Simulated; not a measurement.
# C2H5NOSi: vertical spin-state energies

Which spin state of C2H5NOSi lies lowest at this geometry? Aim: vertical spin-state energies, for C2H5NOSi, run from a script. SMILES: N=C[SiH2]C=O.

All numbers are computed with an electronic-structure code, driven from Python. Level of theory: B3LYP/STO-3G.

## Step 1: The structure

Bond lengths: N1–C2 1.293 Å, C2–Si3 1.875 Å, Si3–C4 1.870 Å, C4–O5 1.224 Å, N1–H6 1.037 Å, C2–H7 1.101 Å, Si3–H8 1.491 Å, Si3–H9 1.491 Å, C4–H10 1.100 Å. Angles: N1–C2–Si3 125.0°, N1–C2–H7 119.2°, Si3–C2–H7 115.8°, C2–N1–H6 111.8°, C2–Si3–C4 112.7°, C2–Si3–H8 109.8°, C2–Si3–H9 109.8°, C4–Si3–H8 109.7°, C4–Si3–H9 109.7°, H8–Si3–H9 104.7°, Si3–C4–O5 119.0°, Si3–C4–H10 117.2°, O5–C4–H10 123.8°.

The script holds or builds the structure itself.

## Step 2: The code

spin_c2h5nosi.py

```python
import dft as az

GEOMETRY = """
N     1.36760   -0.78210   -1.41090
C     1.42270    0.08610   -0.45400
Si   -0.01820    0.56700    0.64580
C    -1.59020   -0.35230    0.21910
O    -1.57400   -1.16140   -0.69890
H     0.41960   -1.19190   -1.50550
H     2.37580    0.59760   -0.24680
H     0.33420    0.32610    2.07460
H    -0.25400    2.03670    0.55610
H    -2.48340   -0.12580    0.82040
"""


def main() -> None:
    molecule = az.Crystal.molecule()
    for line in GEOMETRY.strip().splitlines():
        symbol, *xyz = line.split()
        molecule = molecule.atom(symbol, [float(v) for v in xyz])

    model = (
        molecule.calculation()
        .basis(gaussian="STO-3G")
        .functional("b3lyp")
        .accuracy("medium")
    )
    found = {}
    for unpaired in [0, 2]:
        rep = model.spin("collinear", total=unpaired).run().report
        s = unpaired / 2
        found[unpaired] = rep["free_energy_ev"]
        print(f"2S+1 = {unpaired + 1}: E = {found[unpaired]:.5f} eV, <S^2> = {abs(rep['mean_field']['state']['spin_squared']):.3f} (pure state {s * (s + 1):.2f})")
    lowest = min(found, key=found.get)
    for unpaired, e in found.items():
        print(f"multiplicity {unpaired + 1}: {96.485332 * (e - found[lowest]):.1f} kJ/mol above the lowest")


if __name__ == "__main__":
    main()
```

## Step 3: Launch

On the command line:

```
> python spin_c2h5nosi.py
```

What it wrote:

```text
2S+1 = 1: E = -13402.67919 eV, <S^2> = 0.000 (pure state 0.00)
2S+1 = 3: E = -13400.04803 eV, <S^2> = 2.002 (pure state 2.00)
multiplicity 1: 0.0 kJ/mol above the lowest
multiplicity 3: 253.9 kJ/mol above the lowest
```

Run time: 4.6 s. Hardware: 1 thread of Arm Neoverse V1, shared host; peak memory 0.18 GiB.

## Step 4: The runs side by side

The 2 runs, in the order started:

```tsv
run	2S+1	energy from run 1 (eV)	<S²>	SCF cycles	CPU time (s)
1	1	0.0000	0.00	14	2
2	3	2.6312	2.00	20	2.1
```

## Step 5: Results

```
        quantity             value
   runs compared                 2
          lowest  run 1 (2S+1 = 1)
next above it by          2.631 eV
```

What this shows: In order: multiplicity 1 (+0.00 eV) and multiplicity 3 (+2.63 eV), all at the one geometry. Caveats:
- The geometry is a force-field or estimated start, not a minimum of this method, and the basis set is short of its limit. All parts are taken at fixed geometry, without zero-point energy.
- b3lyp holds the VWN-RPA fit, as in Gaussian; the form of ORCA and Turbomole is b3lyp5.
